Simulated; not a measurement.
# Ba3GaSi2: one candidate of a structure search, part 2 of 3

Where does this trial cell of Ba3GaSi2 go when cell and atoms are let free?

DFT PBE, scalar-relativistic, plane waves, PAW. The steps go on from the part before.

### Step 3. A loose first relaxation

The input, input.yaml:

```yaml
crystal:
  lattice:
    - [6.5597876, 0.0, 0.0]
    - [-3.2798938, 5.6809427, 0.0]
    - [0.0, 0.0, 3.91144102]
  atoms:
    - { symbol: Ba, position: [0.5, 0.0, 0.5] }
    - { symbol: Ba, position: [0.5, 0.5, 0.5] }
    - { symbol: Ba, position: [0.0, 0.5, 0.5] }
    - { symbol: Ga, position: [0.0, 0.0, 0.0] }
    - { symbol: Si, position: [0.33333333, 0.66666667, 0.0] }
    - { symbol: Si, position: [0.66666667, 0.33333333, 0.0] }
basis:
  ecutwfc: 420
kpoints:
  mp_grid: { grid: [3, 3, 4] }
hamiltonian:
  xc: pbe
scf:
  occupations: { method: gaussian, width: 0.1 }
  lower_state_search: "off"
output:
  forces: true
  stress: true
  eigenvalues: true
relax:
  adjacent_minimum: "off"
  f_tol: 0.04
  max_steps: 70
  cell: { stress_tol: 0.4 }
```

Command:

```bash
dft run input.yaml --threads 1 --pin off --max-ram 2048MiB --backend cpu --events-out ev --progress --plain --runs-dir out
```

What it wrote:

```text
Warning: RAYON_NUM_THREADS=1 ignored (pool sized by the plan → 1); use --threads N
Engine: dft, x86_64-unknown-linux-gnu
Pseudopotentials: kind: paw
Pseudopotential: Ba, paw, valence charge 10, recommended cutoff 420 eV (normal), Ba.paw
Pseudopotential: Ga, paw, valence charge 13, recommended cutoff 420 eV (normal), Ga.paw
Pseudopotential: Si, paw, valence charge 4, recommended cutoff 420 eV (normal), Si.paw
Functional definition: PBE
  parameter kappa = 0.804
  parameter beta = 0.06672455060314922
  exchange = pbe_x(kappa = kappa, mu = beta*pi^2/3)
  correlation = pbe_c(beta = beta)
Crystal: 6 atoms, lattice volume = 145.763 Å³
Basis set: ecut = 420 eV, 2833 PW (Γ), exchange–correlation on 90×90×54 points (8 copies of the dense FFT grid, shifted against one another)
Bands: 32, of which v1, the nominal top of the filled ones, is band 26 counted from 1 (25 counted from 0)
Symmetry: 24 space group operations
Space group: P6/mmm (ITA 191), of the structure as read, at distance tolerance 5.3e-5 Å
k-points: 9 of 36
Non-local potential: Ba, projectors of the file, l = 0: 3, l = 1: 2, l = 2: 2, l = 3: 2
Non-local potential: Ga, projectors of the file, l = 0: 2, l = 1: 2, l = 2: 3, l = 3: 1
Non-local potential: Si, projectors of the file, l = 0: 2, l = 1: 2, l = 2: 2
PAW form: soft (Blöchl's): semilocal exchange-correlation on the pseudo side does not see the compensation charge
PAW one-centre angular grid: Ba, 194 points (default); XC on 64 Gauss nodes
PAW one-centre angular grid: Ga, 590 points (default); XC on 64 Gauss nodes
PAW one-centre angular grid: Si, 110 points (default); XC on 64 Gauss nodes
Initial density: superposition of atomic densities (neutral atoms: chi_scale 0, normalization atom), corrected by the library's trained network
Initial wavefunctions: pseudopotential atomic-orbital guess
Functional: x = pbe(κ = 0.804, μ = 0.2195149727645171), c = pbe(β = 0.06672455060314922)
SCF iter   1: F=—  HF=-22895.800818 eV  |F-HF|=—  |Δ(HF+E_count)|=         —  Δρ=4.40e-3  dr2=3.26e-2  ethr=1.77e-3  ⟨swp⟩=9.8  Hψ=1646  notcnv=0
preconditioner: auto → Kerker (q_TF=auto, 2.290 Å⁻¹)  [metal: Δε(μ)=0.063 eV  Ē_g=11.201 eV  σ=0.100 eV  W_gap=0.33  n_scr=32 (ndim 8)  ℏωp=20.6 eV  f_vac=0.000  D(μ)=7.06/eV (n_scr^D=68)]
SCF iter   2: F=—  HF=-22895.797454 eV  |F-HF|=—  |Δ(HF+E_count)|=   3.36e-3  Δρ=2.57e-3  dr2=1.03e-2  ethr=6.38e-5  ⟨swp⟩=1.7  Hψ=366  notcnv=0
SCF iter   3: F=—  HF=-22895.797416 eV  |F-HF|=—  |Δ(HF+E_count)|=   3.82e-5  Δρ=5.83e-4  dr2=5.09e-4  ethr=2.01e-5  ⟨swp⟩=2.4  Hψ=484  notcnv=0
SCF iter   4: F=—  HF=-22895.797315 eV  |F-HF|=—  |Δ(HF+E_count)|=   1.01e-4  Δρ=2.55e-4  dr2=8.77e-5  ethr=9.97e-7  ⟨swp⟩=2.0  Hψ=483  notcnv=0
SCF iter   5: F=—  HF=-22895.797326 eV  |F-HF|=—  |Δ(HF+E_count)|=   1.08e-5  Δρ=9.37e-5  dr2=1.24e-5  ethr=1.72e-7  ⟨swp⟩=2.0  Hψ=450  notcnv=0
SCF iter   6: F=—  HF=-22895.797332 eV  |F-HF|=—  |Δ(HF+E_count)|=   5.51e-6  Δρ=1.92e-5  dr2=6.70e-7  ethr=2.43e-8  ⟨swp⟩=2.0  Hψ=431  notcnv=0
SCF iter   7: F=-22895.797332 eV  HF=-22895.797332 eV  |F-HF|=8.66e-10  |Δ(HF+E_count)|=   2.56e-7  Δρ=3.80e-6  dr2=3.25e-8  ethr=1.96e-10  ⟨swp⟩=9.0  Hψ=1452  notcnv=0
SCF 1 converged in 7 iterations: F = -22895.797332 eV  dr2 = 3.25e-8
relax step   1: F+E_penalty+E_count = -22895.79733184 eV  Δ(F+E_penalty+E_count) = +0.000e0 eV  max|allowed force component| = 1.064e-16 eV/Å  Δτ_max = 0.0000 Å  P = +27.381 GPa  Ω = 145.763 Å³  (7 SCF iters, dr2 threshold 1.00e-7 eV, accepted)
Crystal: 6 atoms, lattice volume = 162.666 Å³
Basis set: ecut = 420 eV, 3205 PW (Γ), exchange–correlation on 90×90×54 points (8 copies of the dense FFT grid, shifted against one another)
Initial density: handed on by an earlier stage of this run
Initial wavefunctions: those handed on with the density
iter 1 solved again at ethr=1.93e-3 eV; its pass at ethr=3.10e-3 eV (dr2=9.83e-1 eV) is discarded
SCF iter   1: F=—  HF=-22898.427179 eV  |F-HF|=—  |Δ(HF+E_count)|=         —  Δρ=1.05e-2  dr2=9.90e-1  ethr=1.93e-3  ⟨swp⟩=1.2  Hψ=1807  notcnv=0
preconditioner: auto → Resta (q_TF=auto, 2.249 Å⁻¹)  ε∞=4.0  [insulator: Δε(μ)=0.149 eV  Ē_g=11.233 eV  σ=0.100 eV  W_gap=0.70  n_scr=32 (ndim 8)  ℏωp=19.5 eV  f_vac=0.000  D(μ)=3.44/eV (n_scr^D=26)  ε∞_Penn≈4.0]
SCF iter   2: F=—  HF=-22898.257179 eV  |F-HF|=—  |Δ(HF+E_count)|=   1.70e-1  Δρ=4.36e-3  dr2=1.19e-1  ethr=1.93e-3  ⟨swp⟩=2.7  Hψ=352  notcnv=0
SCF iter   3: F=—  HF=-22898.238040 eV  |F-HF|=—  |Δ(HF+E_count)|=   1.91e-2  Δρ=1.63e-3  dr2=5.88e-3  ethr=2.33e-4  ⟨swp⟩=2.1  Hψ=605  notcnv=0  defer=5
SCF iter   4: F=—  HF=-22898.235698 eV  |F-HF|=—  |Δ(HF+E_count)|=   2.34e-3  Δρ=6.09e-4  dr2=9.46e-4  ethr=1.15e-5  ⟨swp⟩=2.0  Hψ=467  notcnv=0  defer=5
SCF iter   5: F=—  HF=-22898.235679 eV  |F-HF|=—  |Δ(HF+E_count)|=   1.87e-5  Δρ=2.68e-4  dr2=4.63e-4  ethr=1.85e-6  ⟨swp⟩=2.0  Hψ=489  notcnv=0  defer=5
SCF iter   6: F=—  HF=-22898.235697 eV  |F-HF|=—  |Δ(HF+E_count)|=   1.73e-5  Δρ=6.08e-5  dr2=2.19e-5  ethr=9.07e-7  ⟨swp⟩=1.9  Hψ=300  notcnv=0  defer=5
SCF iter   7: F=—  HF=-22898.235695 eV  |F-HF|=—  |Δ(HF+E_count)|=   2.00e-6  Δρ=2.42e-5  dr2=3.68e-6  ethr=4.30e-8  ⟨swp⟩=2.0  Hψ=421  notcnv=0  defer=5
SCF iter   8: F=—  HF=-22898.235694 eV  |F-HF|=—  |Δ(HF+E_count)|=   4.07e-7  Δρ=9.35e-6  dr2=6.01e-7  ethr=7.21e-9  ⟨swp⟩=1.4  Hψ=312  notcnv=0  defer=5
SCF iter   9: F=-22898.235694 eV  HF=-22898.235694 eV  |F-HF|=5.32e-9  |Δ(HF+E_count)|=   8.30e-8  Δρ=1.03e-6  dr2=7.68e-9  ethr=1.18e-9  ⟨swp⟩=10.3  Hψ=1468  notcnv=0
SCF 2 converged in 9 iterations: F = -22898.235694 eV  dr2 = 7.68e-9
relax step   2: F+E_penalty+E_count = -22898.23569432 eV  Δ(F+E_penalty+E_count) = -2.438e0 eV  max|allowed force component| = 6.862e-17 eV/Å  Δτ_max = 0.0000 Å  P = +17.547 GPa  Ω = 162.666 Å³  energy of the carried Pulay correction = -1.439e-3 eV  (9 SCF iters, dr2 threshold 6.00e-7 eV, accepted)
Crystal: 6 atoms, lattice volume = 185.793 Å³
Basis set: ecut = 420 eV, 3621 PW (Γ), exchange–correlation on 90×90×54 points (8 copies of the dense FFT grid, shifted against one another)
iter 1 solved again at ethr=2.74e-3 eV; its pass at ethr=3.10e-3 eV (dr2=1.39e0 eV) is discarded
SCF iter   1: F=—  HF=-22900.389014 eV  |F-HF|=—  |Δ(HF+E_count)|=         —  Δρ=1.11e-2  dr2=1.40e0  ethr=2.74e-3  ⟨swp⟩=1.0  Hψ=1965  notcnv=0
preconditioner: auto → Kerker (q_TF=auto, 2.199 Å⁻¹)  [metal: Δε(μ)=0.067 eV  Ē_g=11.128 eV  σ=0.100 eV  W_gap=0.35  n_scr=32 (ndim 8)  ℏωp=18.3 eV  f_vac=0.000  D(μ)=5.37/eV (n_scr^D=32)]
SCF iter   2: F=—  HF=-22900.200472 eV  |F-HF|=—  |Δ(HF+E_count)|=   1.89e-1  Δρ=5.33e-3  dr2=2.90e-1  ethr=2.74e-3  ⟨swp⟩=1.1  Hψ=289  notcnv=0
preconditioner: auto → Resta (q_TF=auto, 2.199 Å⁻¹)  ε∞=3.8  [insulator: Δε(μ)=0.160 eV  Ē_g=10.990 eV  σ=0.100 eV  W_gap=0.61  n_scr=32 (ndim 8)  ℏωp=18.3 eV  f_vac=0.000  D(μ)=6.35/eV (n_scr^D=44)  ε∞_Penn≈3.8]
SCF iter   3: F=—  HF=-22900.154519 eV  |F-HF|=—  |Δ(HF+E_count)|=   4.60e-2  Δρ=2.32e-3  dr2=7.82e-3  ethr=5.69e-4  ⟨swp⟩=3.0  Hψ=663  notcnv=0  defer=6
SCF iter   4: F=—  HF=-22900.149564 eV  |F-HF|=—  |Δ(HF+E_count)|=   4.95e-3  Δρ=8.58e-4  dr2=1.78e-3  ethr=1.53e-5  ⟨swp⟩=3.0  Hψ=533  notcnv=0  defer=6
SCF iter   5: F=—  HF=-22900.149352 eV  |F-HF|=—  |Δ(HF+E_count)|=   2.12e-4  Δρ=1.82e-4  dr2=2.17e-4  ethr=3.49e-6  ⟨swp⟩=2.0  Hψ=483  notcnv=0  defer=6
SCF iter   6: F=—  HF=-22900.149379 eV  |F-HF|=—  |Δ(HF+E_count)|=   2.65e-5  Δρ=6.07e-5  dr2=9.66e-6  ethr=4.26e-7  ⟨swp⟩=2.1  Hψ=510  notcnv=0  defer=6
SCF iter   7: F=—  HF=-22900.149381 eV  |F-HF|=—  |Δ(HF+E_count)|=   2.27e-6  Δρ=1.34e-5  dr2=8.97e-7  ethr=1.89e-8  ⟨swp⟩=2.7  Hψ=526  notcnv=0  defer=6
SCF iter   8: F=-22900.149381 eV  HF=-22900.149381 eV  |F-HF|=2.81e-8  |Δ(HF+E_count)|=   1.25e-7  Δρ=3.15e-6  dr2=5.48e-8  ethr=1.18e-9  ⟨swp⟩=11.8  Hψ=1686  notcnv=0
SCF 3 converged in 8 iterations: F = -22900.149381 eV  dr2 = 5.48e-8
relax step   3: F+E_penalty+E_count = -22900.14938109 eV  Δ(F+E_penalty+E_count) = -1.914e0 eV  max|allowed force component| = 5.474e-17 eV/Å  Δτ_max = 0.0000 Å  P = +9.562 GPa  Ω = 185.793 Å³  energy of the carried Pulay correction = -3.169e-3 eV  (8 SCF iters, dr2 threshold 6.00e-7 eV, accepted)
[... from here on, the SCF cycles and remarks between the steps are left out ...]
relax step   4: F+E_penalty+E_count = -22901.18728857 eV  Δ(F+E_penalty+E_count) = -1.038e0 eV  max|allowed force component| = 8.327e-17 eV/Å  Δτ_max = 0.0000 Å  P = +4.264 GPa  Ω = 210.720 Å³  energy of the carried Pulay correction = -4.784e-3 eV  (9 SCF iters, dr2 threshold 6.00e-7 eV, accepted)
relax step   5: F+E_penalty+E_count = -22901.59190844 eV  Δ(F+E_penalty+E_count) = -4.046e-1 eV  max|allowed force component| = 4.163e-17 eV/Å  Δτ_max = 0.0000 Å  P = +1.478 GPa  Ω = 232.736 Å³  energy of the carried Pulay correction = -6.033e-3 eV  (9 SCF iters, dr2 threshold 6.00e-7 eV, accepted)
relax step   6: F+E_penalty+E_count = -22901.69081410 eV  Δ(F+E_penalty+E_count) = -9.891e-2 eV  max|allowed force component| = 8.481e-18 eV/Å  Δτ_max = 0.0000 Å  P = +0.652 GPa  Ω = 242.669 Å³  energy of the carried Pulay correction = -6.535e-3 eV  (8 SCF iters, dr2 threshold 6.00e-7 eV, accepted)
relax step   7: F+E_penalty+E_count = -22901.70371764 eV  Δ(F+E_penalty+E_count) = -1.290e-2 eV  max|allowed force component| = 9.175e-17 eV/Å  Δτ_max = 0.0000 Å  P = +0.074 GPa  Ω = 246.773 Å³  energy of the carried Pulay correction = -6.746e-3 eV  (7 SCF iters, dr2 threshold 6.00e-7 eV, accepted)
relax step   8: F+E_penalty+E_count = -22901.94811192 eV  Δ(F+E_penalty+E_count) = -2.444e-1 eV  max|allowed force component| = 9.021e-17 eV/Å  Δτ_max = 0.0000 Å  P = +1.481 GPa  Ω = 246.773 Å³  stress off target by 1.72e0 GPa  SCF on the basis re-selected at this cell (its energy is not comparable with the rows above)  (10 SCF iters)
relax step   9: F+E_penalty+E_count = -22902.06754019 eV  Δ(F+E_penalty+E_count) = -1.194e-1 eV  max|allowed force component| = 3.662e-17 eV/Å  Δτ_max = 0.0000 Å  P = +0.685 GPa  Ω = 259.492 Å³  energy of the carried Pulay correction = -6.960e-4 eV  (8 SCF iters, dr2 threshold 6.00e-7 eV, accepted)
relax step  10: F+E_penalty+E_count = -22902.14312866 eV  Δ(F+E_penalty+E_count) = -7.559e-2 eV  max|allowed force component| = 3.123e-17 eV/Å  Δτ_max = 0.0000 Å  P = +0.086 GPa  Ω = 271.996 Å³  energy of the carried Pulay correction = -1.716e-3 eV  (9 SCF iters, dr2 threshold 6.00e-7 eV, accepted)
relax step  11: F+E_penalty+E_count = -22902.22180159 eV  Δ(F+E_penalty+E_count) = -7.867e-2 eV  max|allowed force component| = 9.252e-18 eV/Å  Δτ_max = 0.0000 Å  P = -0.244 GPa  Ω = 279.624 Å³  energy of the carried Pulay correction = -2.461e-3 eV  (9 SCF iters, dr2 threshold 5.78e-7 eV, accepted)
relax step  12: F+E_penalty+E_count = -22902.22836157 eV  Δ(F+E_penalty+E_count) = -6.560e-3 eV  max|allowed force component| = 3.315e-17 eV/Å  Δτ_max = 0.0000 Å  P = +0.005 GPa  Ω = 275.893 Å³  energy of the carried Pulay correction = -2.087e-3 eV  (7 SCF iters, dr2 threshold 5.95e-7 eV, accepted)
Basis set: ecut = 420 eV, 5407 PW (Γ), exchange–correlation on 120×120×54 points (8 copies of the dense FFT grid, shifted against one another)
iter 1 solved again at ethr=9.03e-7 eV; its pass at ethr=3.10e-3 eV (dr2=4.61e-4 eV) is discarded
SCF iter   1: F=—  HF=-22902.206838 eV  |F-HF|=—  |Δ(HF+E_count)|=         —  Δρ=7.30e-4  dr2=5.83e-4  ethr=9.03e-7  ⟨swp⟩=3.0  Hψ=2250  notcnv=0
preconditioner: auto → Kerker (q_TF=auto, 2.059 Å⁻¹)  [metal: Δε(μ)=0.049 eV  Ē_g=3.863 eV  σ=0.100 eV  W_gap=0.26  n_scr=32 (ndim 8)  ℏωp=9.2 eV  f_vac=0.000  D(μ)=10.78/eV (n_scr^D=74)]
SCF iter   2: F=—  HF=-22902.227902 eV  |F-HF|=—  |Δ(HF+E_count)|=   2.11e-2  Δρ=3.71e-4  dr2=6.29e-5  ethr=9.03e-7  ⟨swp⟩=2.0  Hψ=488  notcnv=0
SCF iter   3: F=—  HF=-22902.232923 eV  |F-HF|=—  |Δ(HF+E_count)|=   5.02e-3  Δρ=2.13e-4  dr2=4.67e-5  ethr=1.23e-7  ⟨swp⟩=2.0  Hψ=344  notcnv=0
SCF iter   4: F=—  HF=-22902.235346 eV  |F-HF|=—  |Δ(HF+E_count)|=   2.42e-3  Δρ=2.10e-5  dr2=1.16e-6  ethr=9.16e-8  ⟨swp⟩=2.0  Hψ=340  notcnv=0
SCF iter   5: F=—  HF=-22902.235450 eV  |F-HF|=—  |Δ(HF+E_count)|=   1.04e-4  Δρ=1.16e-5  dr2=5.33e-7  ethr=2.28e-9  ⟨swp⟩=2.2  Hψ=481  notcnv=0
SCF iter   6: F=—  HF=-22902.235455 eV  |F-HF|=—  |Δ(HF+E_count)|=   4.61e-6  Δρ=5.26e-6  dr2=5.38e-7  ethr=1.05e-9  ⟨swp⟩=2.0  Hψ=487  notcnv=0
SCF iter   7: F=—  HF=-22902.235455 eV  |F-HF|=—  |Δ(HF+E_count)|=   3.35e-7  Δρ=2.63e-6  dr2=1.67e-7  ethr=1.05e-9  ⟨swp⟩=1.0  Hψ=288  notcnv=0
SCF iter   8: F=-22902.235455 eV  HF=-22902.235455 eV  |F-HF|=7.57e-10  |Δ(HF+E_count)|=  9.82e-10  Δρ=3.15e-7  dr2=1.57e-9  ethr=7.53e-12  ⟨swp⟩=4.7  Hψ=1357  notcnv=0
SCF 13 converged in 8 iterations: F = -22902.235455 eV  dr2 = 1.57e-9
relax step  13: F+E_penalty+E_count = -22902.23545520 eV  Δ(F+E_penalty+E_count) = -7.094e-3 eV  max|allowed force component| = 3.171e-17 eV/Å  Δτ_max = 0.0000 Å  P = +0.040 GPa  Ω = 275.893 Å³  stress off target by 6.96e-2 GPa  SCF on the basis re-selected at this cell (its energy is not comparable with the rows above)  (8 SCF iters)
basis re-selected at this cell: Δ(F+E_penalty+E_count) = -7.094e-3 eV, ΔP = +0.035 GPa vs the last step (what re-selecting the basis moved, of the pressure what is left beyond the Pulay correction that the steps carried, after the strain that the cell walked since its last selection, with what the two solves' SCF thresholds leave and, on support functions, any second-order correction that the steps lacked; it is no measure of the basis error at this ecutwfc). The dense FFT grid was sized anew with the basis: this SCF ran on 60×60×27 points, the steps before it on 54×54×30, so part of this shift can come from that change (see relax.cell in the input reference). This SCF's stress stands 6.96e-2 GPa from its target on what of the cell is left free (relax.cell.stress_tol is 4.00e-1 GPa) and its largest allowed force component is 3.17e-17 eV/Å (relax.f_tol is 4.00e-2 eV/Å): within both
SCF converged after 8 iterations
Free energy (F): -22902.235455 eV
Harris-Foulkes:  -22902.235455 eV  (|F-HF|=7.57e-10)
Internal energy: -22902.181624 eV  (E = F + TS)
E sigma→0 (E₀):  -22902.208540 eV
Entropy (-TS):   -0.053831 eV (-8.972 meV/atom)
Fermi energy:    4.576866 eV
--- Per-component energies (eV) ---
  E_band       = -362.498920
  E_kinetic    = 691.793850
  E_local      = -3724.527184  (includes V_loc(G=0)·N_el)
  E_nonlocal   = 644.208706
  E_hartree    = 1545.086594
  E_xc         = -678.699286
  E_vxc        = -550.952677  (∫ρ·V_xc dr)
  E_paw        = -18685.426097  (= ΣΔE_a)
  E_vpaw       = -513.195270  (= ΣTr[D̂ρ^β])
  E_aug_tail   = -0.000102  (compensation charges beyond the density's cutoff)
  E_ewald      = -2694.618107
  E_smearing   = -0.053831  (= −TS)
  E_closure    = 0.000000  (closes the sum)
  Σ components = -22902.235455   (vs F -22902.235455, Δ=0.00e0)
--- Forces (eV/Å), atoms counted from 1 ---
  atom   1  Ba     0.00000000     0.00000000     0.00000000
  atom   2  Ba     0.00000000    -0.00000000     0.00000000
  atom   3  Ba     0.00000000     0.00000000     0.00000000
  atom   4  Ga     0.00000000     0.00000000     0.00000000
  atom   5  Si     0.00000000    -0.00000000     0.00000000
  atom   6  Si     0.00000000     0.00000000    -0.00000000
  max |Σ_I F_I| component: 2.31e-18 eV/Å
--- Stress (GPa, compression-positive) ---
        0.025133       0.000000       0.000000
        0.000000       0.025133       0.000000
        0.000000       0.000000       0.069572
  P = ⅓ Tr σ = 0.0399 GPa (0.399 kbar)
--- Band table (eV; the first three rows and the last of 9) ---
  k-point 0: bands = ["-23.2051", "-23.1814", "-23.1814", "-10.7393", "-10.7393", "-10.7163", "-10.7139", "-10.7139", "-8.8031", "-8.5954", "-8.5954", "-8.4355", "-8.2813", "-8.2813", "-8.1409", "-8.0958", "-8.0958", "-2.2083", "-1.0093", "-0.9024", "3.0192", "3.0192", "4.2618", "4.2618", "5.0139", "5.1823", "5.6517", "5.6517", "5.9065", "5.9065", "6.0372", "6.4396"]
  k-point 1: bands = ["-23.1758", "-23.1532", "-23.1532", "-10.7390", "-10.7390", "-10.7168", "-10.7168", "-10.7074", "-8.6835", "-8.5627", "-8.5468", "-8.5468", "-8.4649", "-8.4649", "-8.3992", "-8.2294", "-8.2294", "-1.5902", "-1.2823", "-0.6386", "3.8742", "3.8742", "3.8771", "3.8771", "3.8834", "4.6284", "5.3367", "5.4172", "5.4172", "6.6347", "6.6347", "6.7677"]
  k-point 2: bands = ["-23.1462", "-23.1247", "-23.1247", "-10.7387", "-10.7387", "-10.7196", "-10.7196", "-10.6985", "-8.9342", "-8.8003", "-8.8003", "-8.5549", "-8.4976", "-8.4976", "-8.3624", "-8.1757", "-8.1757", "-1.6708", "-0.7686", "-0.1258", "2.3325", "3.3606", "3.3606", "3.9999", "4.4899", "5.1543", "5.1543", "5.4855", "5.4855", "6.2986", "6.2986", "7.2803"]
  k-point 8: bands = ["-23.1355", "-23.1355", "-23.1247", "-10.7387", "-10.7387", "-10.7196", "-10.7196", "-10.6985", "-8.8687", "-8.8687", "-8.8004", "-8.4761", "-8.4455", "-8.4455", "-8.3566", "-8.3566", "-8.1999", "-1.2570", "-1.2570", "-0.1608", "3.2325", "3.2325", "3.7286", "4.1429", "4.1446", "4.1446", "4.4520", "5.9344", "5.9344", "6.7307", "6.7307", "6.9308"]
--- Relaxed structure (11 steps of the walk, 11 accepted, 2 SCFs on fresh bases) ---
  F+E_penalty+E_count = -22902.23545520 eV   max|allowed force component| = 3.171e-17 eV/Å   (the final SCF, on the basis selected at the relaxed cell)
  cell:  # Å, volume = 275.8934 Å³
    - [8.946401175165347, -1.5903784713655597e-33, -4.6297524744615795e-17]
    - [-4.4732005875826735, 7.7478106901401445, 2.3148762372307894e-17]
    - [-2.7606082472964174e-17, -9.542679878367905e-34, 3.980282586163226]
  atoms:
    - { symbol: Ba, position: [0.5, -3.3901590726035346e-35, 0.49999999999999994] }
    - { symbol: Ba, position: [0.49999999999999994, 0.4999999999999999, 0.49999999999999994] }
    - { symbol: Ba, position: [-5.396829159795651e-17, 0.4999999999999999, 0.49999999999999994] }
    - { symbol: Ga, position: [-1.15851904790361e-35, 2.8251325605029875e-36, 1.3356763684468967e-38] }
    - { symbol: Si, position: [0.33333333333333326, 0.6666666666666665, 1.4063985526278228e-36] }
    - { symbol: Si, position: [0.6666666666666665, 0.33333333333333326, 0.0] }
```

Wall time 33 s (1 thread of INTEL XEON PLATINUM 8581C at 2.30GHz (Emerald Rapids), shared host); peak memory 0.57 GiB.

The steps of the relaxation:

```
step  energy from step 1 (eV/cell)  largest force component (eV/Å)  pressure (GPa)  volume (Å³)
   1                        0.0000                          0.0000           27.38       145.76
   2                       -2.4384                          0.0000           17.55       162.67
   3                       -4.3520                          0.0000            9.56       185.79
   4                       -5.3900                          0.0000            4.26       210.72
   5                       -5.7946                          0.0000            1.48       232.74
   6                       -5.8935                          0.0000            0.65       242.67
   7                       -5.9064                          0.0000            0.07       246.77
   8                       -6.1508                          0.0000            1.48       246.77
   9                       -6.2702                          0.0000            0.69       259.49
  10                       -6.3458                          0.0000            0.09       272.00
  11                       -6.4245                          0.0000           -0.24       279.62
  12                       -6.4310                          0.0000            0.00       275.89
  13                       -6.4381                          0.0000            0.04       275.89
```

Step 1 is the start. Steps 8, 13 each repeat the geometry before them on a plane-wave basis chosen anew, so the energy can jump there without any move.

|  | before | after | change |
| --- | --- | --- | --- |
| a (Å) | 6.560 | 8.946 | +36.4 % |
| b (Å) | 6.560 | 8.946 | +36.4 % |
| c (Å) | 3.911 | 3.980 | +1.8 % |
| volume (Å³/atom) | 24.29 | 45.98 | +89.3 % |
| shortest distance (Å) | 2.722 | 3.260 | +19.8 % |
| space group (0.01 Å) | P6/mmm | P6/mmm | same |

The run keeps the 24 symmetry operations of the start, so it could not have lowered the symmetry.

(Part 2 of 3 ends here.)
